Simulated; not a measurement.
# CH5Al2S (charge +1): molecular dynamics, part 2 of 2

Purpose: to follow the molecule's vibrations and see whether its bonds hold. The start is relaxed first. Runs: 120 steps of 4 fs under a Nosé-Hoover thermostat at 400 K; 150 steps of 0.5 fs under a Nosé-Hoover thermostat at 200 K. SMILES of the start: [AlH2][AlH][CH+]S.

RHF/cc-pVDZ. Earlier steps stand in the parts before.

## Step 7: Run 2

150 steps of 0.5 fs under a Nosé-Hoover thermostat at 200 K, starting from the last frame of an earlier run, with new velocities.

File input.yaml:

```yaml
crystal:
  periodic: [false, false, false]
  atoms:
    - { symbol: Al, position_ang: [-1.357431, 1.746618, -1.638843] }
    - { symbol: Al, position_ang: [0.805995, 0.638384, -0.468052] }
    - { symbol: C, position_ang: [0.481152, -1.090204, 0.771131] }
    - { symbol: S, position_ang: [0.390343, -2.409475, 1.543144] }
    - { symbol: H, position_ang: [-1.039244, 3.089617, -2.393346] }
    - { symbol: H, position_ang: [-2.726787, 0.995096, -1.505517] }
    - { symbol: H, position_ang: [2.36871, 0.754502, -0.338455] }
    - { symbol: H, position_ang: [1.086356, -15.746114, -7.442857] }
    - { symbol: H, position_ang: [0.928473, 14.755456, 35.315882] }
total_charge: 1
basis:
  gaussian: { orbitals: cc-pVDZ }
hamiltonian:
  xc: hf
md:
  timestep: 0.5
  n_steps: 150
  ensemble: nvt_nose_hoover
  temperature: 200.0
  initial_velocities: maxwell_boltzmann
  seed: 587404
```

Command:

```bash
$ dft run input.yaml --threads 1 --pin off --max-ram 2048MiB --backend cpu --events-out ev --progress --plain --runs-dir out
```

Standard output (excerpt; [...] marks lines left out):

```text
Warning: RAYON_NUM_THREADS=1 ignored (pool sized by the plan → 1); use --threads N
[...]
Functional definition: HF
[...]
1025 factors; integrals over basis functions are off by at most 2.9e-4 eV
[...]
mean field -25072.33011628 eV, -921.3911371375 hartree, gradient 1.8e-5 eV, S^2 0.000000; 1 other end points of the search recorded, 0 dependent functions left out
[...]
reference -25072.33011628 eV, -921.3911371375 hartree; 26, 26 occupied and 67, 67 virtual orbitals, 1025 factors
md step     0: t =     0.00 fs  T =   200.0 K  F+E_penalty+E_count = -25072.33011628 eV  E_kin = 0.180964 eV  conserved = -25072.14915228 eV  (184 SCF iters)
[...]
md step    18: t =     9.00 fs  T =   157.5 K  F+E_penalty+E_count = -25072.29174297 eV  E_kin = 0.142515 eV  conserved = -25072.14917729 eV  (33 SCF iters)
[...]
md step    36: t =    18.00 fs  T =   202.8 K  F+E_penalty+E_count = -25072.33258274 eV  E_kin = 0.183535 eV  conserved = -25072.14929304 eV  (33 SCF iters)
[...]
md step    54: t =    27.00 fs  T =   236.5 K  F+E_penalty+E_count = -25072.36263409 eV  E_kin = 0.214002 eV  conserved = -25072.14943844 eV  (32 SCF iters)
[...]
md step    72: t =    36.00 fs  T =   214.9 K  F+E_penalty+E_count = -25072.34234907 eV  E_kin = 0.194413 eV  conserved = -25072.14934096 eV  (33 SCF iters)
md step    73: t =    36.50 fs  T =   216.3 K  F+E_penalty+E_count = -25072.34359320 eV  E_kin = 0.195728 eV  conserved = -25072.14932182 eV  (33 SCF iters)
md step    74: t =    37.00 fs  T =   215.6 K  F+E_penalty+E_count = -25072.34282883 eV  E_kin = 0.195042 eV  conserved = -25072.14929435 eV  (32 SCF iters)
```

## Step 8: The output, continued: dynamics from the last frame of an earlier run

Output, continued (excerpt; [...] marks lines left out):

```text
md step    75: t =    37.50 fs  T =   213.0 K  F+E_penalty+E_count = -25072.34046010 eV  E_kin = 0.192755 eV  conserved = -25072.14926287 eV  (33 SCF iters)
[...]
md step    94: t =    47.00 fs  T =   230.5 K  F+E_penalty+E_count = -25072.35543467 eV  E_kin = 0.208598 eV  conserved = -25072.14932824 eV  (32 SCF iters)
[...]
md step   113: t =    56.50 fs  T =   237.1 K  F+E_penalty+E_count = -25072.36051994 eV  E_kin = 0.214566 eV  conserved = -25072.14939376 eV  (32 SCF iters)
[...]
md step   132: t =    66.00 fs  T =   243.2 K  F+E_penalty+E_count = -25072.36480881 eV  E_kin = 0.220049 eV  conserved = -25072.14933407 eV  (33 SCF iters)
[...]
md step   149: t =    74.50 fs  T =   157.7 K  F+E_penalty+E_count = -25072.28651637 eV  E_kin = 0.142684 eV  conserved = -25072.14909855 eV  (31 SCF iters)
[...]
Total energy: -25072.29683962 eV, -921.3899142428 hartree
Atom 0 at    -1.336452     1.827161    -1.506015 Å, force    -0.037233     0.385152    -0.081905 eV/Å
Atom 1 at     0.824298     0.733429    -0.311562 Å, force    -0.014353    -0.272918     0.033781 eV/Å
Atom 2 at     0.504720    -1.264051     0.595163 Å, force     0.261587     2.809360    -1.487755 eV/Å
Atom 3 at     0.323237    -2.516432     1.310389 Å, force    -0.354623    -2.667877     1.447694 eV/Å
Atom 4 at    -1.120822     2.696942    -2.800614 Å, force     0.254821    -0.150926    -0.018301 eV/Å
Atom 5 at    -2.771258     1.755939    -0.871192 Å, force     0.073310    -0.276086     0.228686 eV/Å
Atom 6 at     2.346474     0.800019     0.119544 Å, force    -0.183316     0.171390    -0.123285 eV/Å
Atom 7 at     1.882897   -15.780346    -6.064380 Å, force    -0.000244     0.003398     0.002937 eV/Å
Atom 8 at     1.082265    15.149278    35.007751 Å, force     0.000051    -0.001494    -0.001852 eV/Å
Dipole moment:     0.083806     0.774244     1.150741 e Å
```

Wall time 10 min (1 thread of an Arm CPU, shared host); peak memory 0.28 GiB.

## Step 9: What the atoms did

One step in 11; energies are changes from step 0:

| time (fs) | T (K) | potential energy change (meV/atom) | conserved energy change (meV/atom) |
| --- | --- | --- | --- |
| 0.0 | 200 | 0.0 | 0.00 |
| 5.5 | 223 | -2.3 | -0.02 |
| 11.0 | 114 | 8.6 | 0.03 |
| 16.5 | 224 | -2.4 | -0.04 |
| 22.0 | 161 | 4.0 | 0.02 |
| 27.5 | 224 | -2.4 | -0.02 |
| 33.0 | 161 | 4.1 | 0.00 |
| 38.5 | 205 | -0.3 | -0.01 |
| 44.0 | 193 | 1.0 | 0.00 |
| 49.5 | 208 | -0.5 | -0.02 |
| 55.0 | 185 | 1.9 | 0.00 |
| 60.5 | 219 | -1.5 | 0.00 |
| 66.0 | 243 | -3.9 | -0.02 |
| 71.5 | 154 | 5.2 | 0.01 |
| 75.0 | 169 | 3.7 | 0.00 |

time (fs), T (K) and a bar:
```
      0.0        200 ################
      3.5        211 ###################
      6.5        217 ####################
     10.0        130 
     13.0        141 ###
     16.5        224 ######################
     19.5        166 ########
     23.0        186 #############
     26.0        248 ############################
     29.5        160 #######
     32.5        150 #####
     36.0        215 ####################
     39.0        200 ################
     42.5        184 #############
     45.5        212 ###################
     49.0        220 #####################
     52.0        141 ###
     55.5        204 #################
     58.5        259 ##############################
     62.0        191 ##############
     65.0        224 ######################
     68.5        238 #########################
     71.5        154 ######
     75.0        169 #########
```

## Step 10: Snapshots as a file

Positions (Å) and forces (eV/Å):

```xyz
9
time_fs=9.5 T=143 dE=0.0518
Al   -1.352    1.753   -1.627    0.573   -0.086    0.377
Al    0.795    0.662   -0.463    0.162   -0.233    0.201
C     0.474   -1.142    0.806    0.296    2.910   -1.792
S     0.386   -2.414    1.501   -0.257   -2.808    1.643
H    -0.835    3.045   -2.338   -0.327    0.111   -0.212
H    -2.689    1.025   -1.292   -0.242    0.074   -0.174
H     2.369    0.718   -0.261   -0.205    0.029   -0.044
H     1.187  -15.760   -7.278    0.000    0.003    0.003
H     0.948   14.809   35.282    0.000   -0.001   -0.002
9
time_fs=19.0 T=178 dE=0.0205
Al   -1.333    1.757   -1.605   -0.282    0.166    0.181
Al    0.785    0.681   -0.454   -0.153   -0.142    0.098
C     0.480   -1.102    0.778   -0.232   -2.480    1.099
S     0.378   -2.454    1.479    0.144    2.344   -1.104
H    -0.889    3.039   -2.424   -0.245   -0.201   -0.006
H    -2.764    1.145   -1.214    0.419    0.192   -0.244
H     2.315    0.712   -0.209    0.349    0.119   -0.025
H     1.288  -15.771   -7.110    0.000    0.003    0.003
H     0.967   14.862   35.248    0.000   -0.001   -0.002
9
time_fs=28.0 T=209 dE=-0.0071
Al   -1.315    1.766   -1.579   -0.008    0.427   -0.281
Al    0.778    0.693   -0.441    0.601   -0.289    0.411
C     0.477   -1.149    0.782    0.076    1.257   -0.890
S     0.372   -2.460    1.446   -0.111   -1.101    0.680
H    -1.088    2.963   -2.556    0.272    0.089   -0.098
H    -2.740    1.295   -1.258   -0.470   -0.413    0.280
H     2.352    0.786   -0.200   -0.361    0.027   -0.103
H     1.383  -15.779   -6.949    0.000    0.003    0.003
H     0.985   14.911   35.213    0.000   -0.001   -0.002
9
time_fs=37.5 T=213 dE=-0.0103
Al   -1.307    1.787   -1.560   -1.092    0.016   -0.360
Al    0.780    0.698   -0.416   -0.219   -0.018    0.092
C     0.477   -1.149    0.744    0.019   -0.852    0.264
S     0.363   -2.483    1.423    0.025    0.935   -0.388
H    -1.125    2.871   -2.711    0.204   -0.165    0.276
H    -2.790    1.254   -1.165    0.667    0.134    0.012
H     2.302    0.892   -0.241    0.397   -0.052    0.102
H     1.484  -15.785   -6.776    0.000    0.003    0.003
H     1.005   14.961   35.175    0.000   -0.001   -0.002
9
time_fs=47.0 T=231 dE=-0.0253
Al   -1.321    1.810   -1.551    0.488   -0.307   -0.012
Al    0.785    0.703   -0.387    0.377    0.231   -0.025
C     0.481   -1.173    0.706    0.118   -0.448    0.174
S     0.354   -2.494    1.395   -0.018    0.500   -0.221
H    -0.988    2.744   -2.745   -0.068    0.239   -0.138
H    -2.619    1.214   -0.987   -0.644   -0.010    0.125
H     2.352    0.927   -0.223   -0.254   -0.208    0.095
H     1.585  -15.788   -6.600    0.000    0.003    0.003
H     1.024   15.011   35.135    0.000   -0.002   -0.002
9
time_fs=56.0 T=221 dE=-0.0162
Al   -1.330    1.821   -1.542   -0.009   -0.404    0.275
Al    0.796    0.713   -0.360   -0.035   -0.030   -0.075
C     0.493   -1.210    0.672    0.148    1.345   -0.713
S     0.344   -2.498    1.367   -0.162   -1.258    0.677
H    -0.924    2.721   -2.779   -0.309   -0.048    0.173
H    -2.664    1.272   -0.831    0.236    0.391   -0.409
H     2.337    0.830   -0.125    0.130    0.002    0.071
H     1.681  -15.788   -6.431    0.000    0.003    0.003
H     1.043   15.056   35.096    0.000   -0.002   -0.002
9
time_fs=65.5 T=234 dE=-0.0266
Al   -1.334    1.822   -1.526    0.128    0.077    0.139
Al    0.809    0.724   -0.334    0.074   -0.013   -0.137
C     0.510   -1.200    0.612   -0.492   -2.132    1.220
S     0.332   -2.519    1.346    0.298    1.939   -1.114
H    -1.047    2.721   -2.769    0.086    0.024   -0.130
H    -2.724    1.555   -0.864   -0.084   -0.111    0.085
H     2.343    0.733    0.018   -0.009    0.215   -0.063
H     1.782  -15.786   -6.249    0.000    0.003    0.003
H     1.062   15.103   35.053    0.000   -0.002   -0.002
9
time_fs=75.0 T=169 dE=0.0333
Al   -1.337    1.827   -1.506   -0.037    0.385   -0.082
Al    0.824    0.733   -0.312   -0.014   -0.273    0.034
C     0.505   -1.264    0.595    0.262    2.809   -1.488
S     0.323   -2.516    1.310   -0.355   -2.668    1.448
H    -1.121    2.697   -2.801    0.255   -0.151   -0.018
H    -2.771    1.756   -0.871    0.073   -0.276    0.229
H     2.346    0.800    0.119   -0.183    0.171   -0.123
H     1.883  -15.780   -6.064    0.000    0.003    0.003
H     1.082   15.149   35.008    0.000   -0.002   -0.002
```

On run 2: This run starts from the wreck of the unstable one, so it says nothing of the intended system. Against a set 200 K the second half averages 200 K with a spread of 35 K. The conserved energy strays from its start by at most 0.04 meV/atom, 0.2 % of the mean kinetic energy, so a step of 0.5 fs is short enough over this time. The bonds all hold.

## Step 11: Outcome

The summary covers parts 1 to 2.

```
                                     quantity                                      value
                      relaxation of the start                   34 moves, 2.578 eV lower
                                run 1: length                          120 steps of 4 fs
      run 1: temperature, first and last step                              400 and 247 K
              run 1: temperature, second half                mean 91 K, from 40 to 271 K
         run 1: potential energy, second half  +1365 meV/atom from this run's first step
run 1: largest change of the conserved energy                           6800.15 meV/atom
                run 1: bonds formed or broken                                          2
                                run 2: length                        150 steps of 0.5 fs
      run 2: temperature, first and last step                              200 and 169 K
              run 2: temperature, second half              mean 200 K, from 136 to 260 K
         run 2: potential energy, second half     +0 meV/atom from this run's first step
run 2: largest change of the conserved energy                              0.04 meV/atom
                run 2: bonds formed or broken                                          0
```

In words: Mean temperatures of the second halves: none that means anything (unstable run), 200 K. Bonds changed in run 1 (an artefact of the unstable or too long step). A run of 75 fs with 9 atoms shows the motion but fixes no equilibrium value. The nuclei move classically, without zero-point motion, which matters most for hydrogen.
